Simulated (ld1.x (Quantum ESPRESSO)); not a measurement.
# How the radius of the model core shapes an ultrasoft potential for Hg

One potential is built and tested. Then the radius of the model core is changed, to learn what it costs or gains.

Program: ld1.x (Quantum ESPRESSO) 7.5. Reference atom: LDA (PZ), fully relativistic, spherical and spin-unpolarised. All values are calculated.

2 further runs of the same task are left out: 2 that didn't finish.

### 1 Starting point

Typed settings, in words:

```json
{
  "element": "mercury (Hg, Z = 80)",
  "type": "ultrasoft",
  "frozen core": "[Kr] 4d10 4f14 5s2",
  "valence charge": "18",
  "reference configuration": "5p6 5d10 6s2 6p0",
  "partial waves": "6s (bound): rcut 1.60, rcutus 2.20 bohr; 6s channel at 0.2 Ry: rcut 1.60, rcutus 2.20 bohr; 5p (bound): rcut 1.40, rcutus 1.50 bohr; 6p (bound, empty): rcut 1.40, rcutus 1.50 bohr; 5d (bound): rcut 2.05, rcutus 2.55 bohr; 5d channel at 1.5 Ry: rcut 2.05, rcutus 2.55 bohr",
  "local potential": "all-electron potential smoothed inside 1.65 bohr (lloc = -1)",
  "core correction": "a·sin(br)/r model core inside 1.26 bohr",
  "augmentation charge": "built from norm-conserving waves at rcut, not smoothed further"
}
```

The nodes and maxima of the atom's own shells, from an earlier all-electron run, set the scale for the radii.

All-electron outer shells of the reference configuration (LDA (PZ), scalar-relativistic, ld1.x):

```
shell  level (eV)  outermost node (bohr)  outermost maximum (bohr)
   5s     -118.56                   0.47                      0.82
   4f      -96.34                      –                      0.37
   5p      -66.76                   0.51                      0.92
   5d      -10.07                   0.55                      1.17
   6s       -7.13                   1.08                      2.21
   6p       -1.19                   1.27                      3.26
```

### 2 Generation of the first potential

The input, Hg.in:

```
 &input
   title='Hg', zed=80., rel=2, dft='PZ', iswitch=3,
   config='[Xe] 4f14 5d10 6s2 6p0', rel_dist='average',
   nld=5, rlderiv=2.75, eminld=-7.0, emaxld=5.0, deld=0.02
 /
 &inputp
   pseudotype=3, tm=.true., lloc=-1, rcloc=1.65,
   nlcc=.true., rcore=1.26,
   file_pseudopw='Hg.UPF', file_wfcaegen='ae.wfc', file_wfcncgen='nc.wfc', file_beta='beta', file_chi='chi', file_wfcusgen='us.wfc'
 /
6
6S  1  0   2.00   0.00  1.60  2.20  0.0
6S  1  0   0.00   0.20  1.60  2.20  0.0
5P  2  1   6.00   0.00  1.40  1.50  0.0
6P  3  1   0.00   0.00  1.40  1.50  0.0
5D  3  2  10.00   0.00  2.05  2.55  0.0
5D  3  2   0.00   1.50  2.05  2.55  0.0
 &test
   configts(1)='5p6 5d10 6s2 6p0'
 /
```

On the command line:

```sh
$ ld1.x < Hg.in > Hg.out
```

What the program wrote to Hg.out (without the banner and most projector matrices):

```text
     Program LD1 v.7.5
     --------------------------- All-electron run ----------------------------

     Hg
     dirac relativistic calculation

     atomic number is 80.00
     dft =PZ   lsd =0 sic =0 latt =0  beta=0.20 tr2=1.0E-14
     Exchange-correlation= PZ
                           (   1   1   0   0   0   0   0)
     mesh =1279 r(mesh) =  98.78773 a.u. xmin = -7.00 dx = 0.01250
     1 Ry =  13.60569312 eV, c = 137.03599908

     n l j   nl                  e(Ry)          e(Ha)          e(eV)
     Spin orbit split results
     1 0 0.5 1S 1( 2.00)     -6099.0771     -3049.5386    -82982.1715
     2 0 0.5 2S 1( 2.00)     -1080.1633      -540.0817    -14696.3706
     2 1 0.5 2P 1( 2.00)     -1036.5156      -518.2578    -14102.5125
     2 1 1.5 2P 1( 4.00)      -893.4869      -446.7434    -12156.5085
     3 0 0.5 3S 1( 2.00)      -256.2722      -128.1361     -3486.7607
     3 1 0.5 3P 1( 2.00)      -236.6021      -118.3010     -3219.1352
     3 1 1.5 3P 1( 4.00)      -204.9274      -102.4637     -2788.1800
     4 0 0.5 4S 1( 2.00)       -56.2934       -28.1467      -765.9102
     4 1 0.5 4P 1( 2.00)       -47.8680       -23.9340      -651.2770
     4 1 1.5 4P 1( 4.00)       -40.2009       -20.1005      -546.9614
     3 2 1.5 3D 1( 4.00)      -172.3067       -86.1533     -2344.3519
     3 2 2.5 3D 1( 6.00)      -165.5157       -82.7579     -2251.9564
     5 0 0.5 5S 1( 2.00)        -8.6918        -4.3459      -118.2583
     5 1 0.5 5P 1( 2.00)        -5.9007        -2.9504       -80.2834
     5 1 1.5 5P 1( 4.00)        -4.5420        -2.2710       -61.7970
     4 2 1.5 4D 1( 4.00)       -26.4186       -13.2093      -359.4429
     4 2 2.5 4D 1( 6.00)       -24.9894       -12.4947      -339.9976
     4 3 2.5 4F 1( 6.00)        -7.2315        -3.6158       -98.3897
     4 3 3.5 4F 1( 8.00)        -6.9230        -3.4615       -94.1927
     5 2 1.5 5D 1( 4.00)        -0.8242        -0.4121       -11.2138
     5 2 2.5 5D 1( 6.00)        -0.6883        -0.3441        -9.3644
     6 0 0.5 6S 1( 2.00)        -0.5252        -0.2626        -7.1451
     6 1 0.5 6P 1( 0.00)        -0.1289        -0.0644        -1.7532
     6 1 1.5 6P 1( 0.00)        -0.0751        -0.0375        -1.0211
     Averaged results
     1 0     1S 1( 2.00)     -6099.0771     -3049.5386    -82982.1715
     2 0     2S 1( 2.00)     -1080.1633      -540.0817    -14696.3706
     2 1     2P 1( 6.00)      -941.1631      -470.5816    -12805.1765
     3 0     3S 1( 2.00)      -256.2722      -128.1361     -3486.7607
     3 1     3P 1( 6.00)      -215.4857      -107.7428     -2931.8317
     4 0     4S 1( 2.00)       -56.2934       -28.1467      -765.9102
     4 1     4P 1( 6.00)       -42.7566       -21.3783      -581.7333
     3 2     3D 1(10.00)      -168.2321       -84.1161     -2288.9146
     5 0     5S 1( 2.00)        -8.6918        -4.3459      -118.2583
     5 1     5P 1( 6.00)        -4.9949        -2.4975       -67.9591
     4 2     4D 1(10.00)       -25.5610       -12.7805      -347.7757
     4 3     4F 1(14.00)        -7.0552        -3.5276       -95.9914
     5 2     5D 1(10.00)        -0.7426        -0.3713       -10.1042
     6 0     6S 1( 2.00)        -0.5252        -0.2626        -7.1451
     6 1     6P 1( 0.00)        -0.0930        -0.0465        -1.2651

     final scf error:  7.4E-15 reached in  25 iterations

     Etot =  -39302.738473 Ry,  -19651.369237 Ha, -534740.998558 eV

     Ekin =   45351.468782 Ry,   22675.734391 Ha,  617038.166928 eV
     Encl =  -99196.465057 Ry,  -49598.232529 Ha,-1349636.662456 eV
     Eh   =   15267.940107 Ry,    7633.970054 Ha,  207730.907717 eV
     Exc  =    -725.682305 Ry,    -362.841153 Ha,   -9873.410747 eV

     normalization and overlap integrals

     s(1S/1S) =  1.000000  <r> =   0.0166  <r2> =    0.0004  r(max) =   0.0102
     s(2S/2S) =  1.000000  <r> =   0.0693  <r2> =    0.0057  r(max) =   0.0589
     s(2P/2P) =  1.000000  <r> =   0.0569  <r2> =    0.0041  r(max) =   0.0442
     s(2P/2P) =  1.000000  <r> =   0.0656  <r2> =    0.0052  r(max) =   0.0513
     s(3S/3S) =  1.000000  <r> =   0.1802  <r2> =    0.0373  r(max) =   0.1662
     s(3P/3P) =  1.000000  <r> =   0.1705  <r2> =    0.0340  r(max) =   0.1561
     s(3P/3P) =  1.000000  <r> =   0.1864  <r2> =    0.0404  r(max) =   0.1704
     s(4S/4S) =  1.000000  <r> =   0.3993  <r2> =    0.1802  r(max) =   0.3746
     s(4P/4P) =  1.000000  <r> =   0.4012  <r2> =    0.1834  r(max) =   0.3746
     s(4P/4P) =  1.000000  <r> =   0.4357  <r2> =    0.2159  r(max) =   0.4037
     s(3D/3D) =  1.000000  <r> =   0.1622  <r2> =    0.0309  r(max) =   0.1327
     s(3D/3D) =  1.000000  <r> =   0.1670  <r2> =    0.0326  r(max) =   0.1378
     s(5S/5S) =  1.000000  <r> =   0.9012  <r2> =    0.9116  r(max) =   0.8232
     s(5P/5P) =  1.000000  <r> =   0.9705  <r2> =    1.0650  r(max) =   0.8763
     s(5P/5P) =  1.000000  <r> =   1.0687  <r2> =    1.2934  r(max) =   0.9565
     s(4D/4D) =  1.000000  <r> =   0.4427  <r2> =    0.2267  r(max) =   0.3987
     s(4D/4D) =  1.000000  <r> =   0.4539  <r2> =    0.2381  r(max) =   0.4088
     s(4F/4F) =  1.000000  <r> =   0.4793  <r2> =    0.2773  r(max) =   0.3653
     s(4F/4F) =  1.000000  <r> =   0.4861  <r2> =    0.2852  r(max) =   0.3699
     s(5D/5D) =  1.000000  <r> =   1.4611  <r2> =    2.5445  r(max) =   1.1394
     s(5D/5D) =  1.000000  <r> =   1.5329  <r2> =    2.8180  r(max) =   1.1829
     s(6S/6S) =  1.000000  <r> =   2.6788  <r2> =    8.2441  r(max) =   2.2100
     s(6P/6P) =  1.000000  <r> =   3.8459  <r2> =   17.6581  r(max) =   2.9095
     s(6P/6P) =  1.000000  <r> =   4.5684  <r2> =   25.1650  r(max) =   3.4228

     ------------------------ End of All-electron run ------------------------

     --------------------- Generating US pseudopotential ---------------------

      Generating local potential from pseudized AE potential:
      Matching radius rcloc =   1.6500

      Local pseudo, rcloc= 1.637 Estimated cut-off energy=     9.52 Ry

      Computing core charge for nlcc:

       r > 1.28 : true rho core
       r < 1.28 : rho core = a sin(br)/r    a=   3.12  b=   2.16

      Integrated core pseudo-charge :   2.25

     Fully relativistic calculation: |psi|^2

     Wfc 6S LC norm =  0.99993087 SC norm =  0.00006699 missing  0.00000214

     Wfc 5P LC norm =  0.99945835 SC norm =  0.00054165 missing  0.00000000

     Wfc 5P LC norm =  0.99954538 SC norm =  0.00045461 missing  0.00000001

     Wfc 6P LC norm =  0.99996900 SC norm =  0.00003086 missing  0.00000014

     Wfc 6P LC norm =  0.99997886 SC norm =  0.00001789 missing  0.00000324

     Wfc 5D LC norm =  0.99974758 SC norm =  0.00025238 missing  0.00000004

     Wfc 5D LC norm =  0.99976863 SC norm =  0.00023044 missing  0.00000093

      Wfc   6S  rcut= 1.597  Using Troullier-Martins method
      Wfc-us  6S rcutus= 2.210  Estimated cut-off energy=     9.11 Ry

      Wfc   6S  rcut= 1.597  Using Troullier-Martins method
      Wfc-us  6S rcutus= 2.210  Estimated cut-off energy=    10.20 Ry

      Wfc   5P  rcut= 1.409  Using Troullier-Martins method
      Wfc-us  5P rcutus= 1.481  Estimated cut-off energy=    39.05 Ry

      Wfc   5P  rcut= 1.409  Using Troullier-Martins method
      Wfc-us  5P rcutus= 1.481  Estimated cut-off energy=    38.23 Ry

      Wfc   6P  rcut= 1.409  Using Troullier-Martins method
      Wfc-us  6P rcutus= 1.481  Estimated cut-off energy=    71.20 Ry

      Wfc   6P  rcut= 1.409  Using Troullier-Martins method
      Wfc-us  6P rcutus= 1.481  Estimated cut-off energy=    66.00 Ry

      Wfc   5D  rcut= 2.050  Using Troullier-Martins method
      Wfc-us  5D rcutus= 2.568  Estimated cut-off energy=    18.32 Ry

      Wfc   5D  rcut= 2.050  Using Troullier-Martins method
      Wfc-us  5D rcutus= 2.568  Estimated cut-off energy=    18.20 Ry

      Wfc   5D  rcut= 2.050  Using Troullier-Martins method
      Wfc-us  5D rcutus= 2.568  Estimated cut-off energy=    15.77 Ry

      Wfc   5D  rcut= 2.050  Using Troullier-Martins method
      Wfc-us  5D rcutus= 2.568  Estimated cut-off energy=    15.57 Ry

     ------------------- End of pseudopotential generation -------------------

     [... the all-electron block is printed once more ...]


     Computing logarithmic derivative in   2.75039
     Computing logarithmic derivative in   2.75039
     Computing the partial wave expansion
     R is outside the sphere for l=    0 j= 0.50
     R is outside the sphere for l=    0 j= 0.50
     R is outside the sphere for l=    1 j= 0.50
     R is outside the sphere for l=    1 j= 0.50
     R is outside the sphere for l=    1 j= 1.50
     R is outside the sphere for l=    1 j= 1.50
     R is outside the sphere for l=    2 j= 1.50
     R is outside the sphere for l=    2 j= 1.50
     R is outside the sphere for l=    2 j= 2.50
     R is outside the sphere for l=    2 j= 2.50

     ---------------------- Testing the pseudopotential ----------------------

     Hg
     dirac relativistic calculation

     atomic number is 80.00   valence charge is 18.00
     dft =PZ   lsd =0 sic =0 latt =0  beta=0.20 tr2=1.0E-14
     mesh =1279 r(mesh) =  98.78773 xmin = -7.00 dx = 0.01250

     n l  j  nl             e AE (Ry)       e PS (Ry)    De AE-PS (Ry)
     2 1 0.5 5P   1( 2.00)       -5.90072       -5.90072       -0.00000
     2 1 1.5 5P   1( 4.00)       -4.54200       -4.54200        0.00000
     3 2 1.5 5D   1( 4.00)       -0.82420       -0.82420        0.00000
     3 2 2.5 5D   1( 6.00)       -0.68827       -0.68827        0.00000
     1 0 0.5 6S   1( 2.00)       -0.52515       -0.52515        0.00000
     3 1 0.5 6P   1( 0.00)       -0.12886       -0.05685       -0.07201  !
     3 1 1.5 6P   1( 0.00)       -0.07505       -0.03724       -0.03781  !

     eps = 1.4E-15  iter =  4

     Etot =  -39302.738473 Ry,  -19651.369237 Ha, -534740.998558 eV
     Etotps =  -237.657681 Ry,    -118.828840 Ha,   -3233.497472 eV

     Ekin =      55.245786 Ry,      27.622893 Ha,     751.657215 eV
     Encl =    -495.434686 Ry,    -247.717343 Ha,   -6740.732305 eV
     Ehrt =     202.787658 Ry,     101.393829 Ha,    2759.066639 eV
     Ecxc =     -27.469458 Ry,     -13.734729 Ha,    -373.741012 eV
     (Ecc =      -2.249430 Ry,      -1.124715 Ha,     -30.605048 eV)
     Epseu=      27.213019 Ry,      13.606510 Ha,     370.251992 eV

     ---------------------- End of pseudopotential test ----------------------
```

Run time: 3.5 s. Hardware: 1 thread, shared host. This counts the later configuration tests of the new file too.

(Continued in part 2 of 2.)
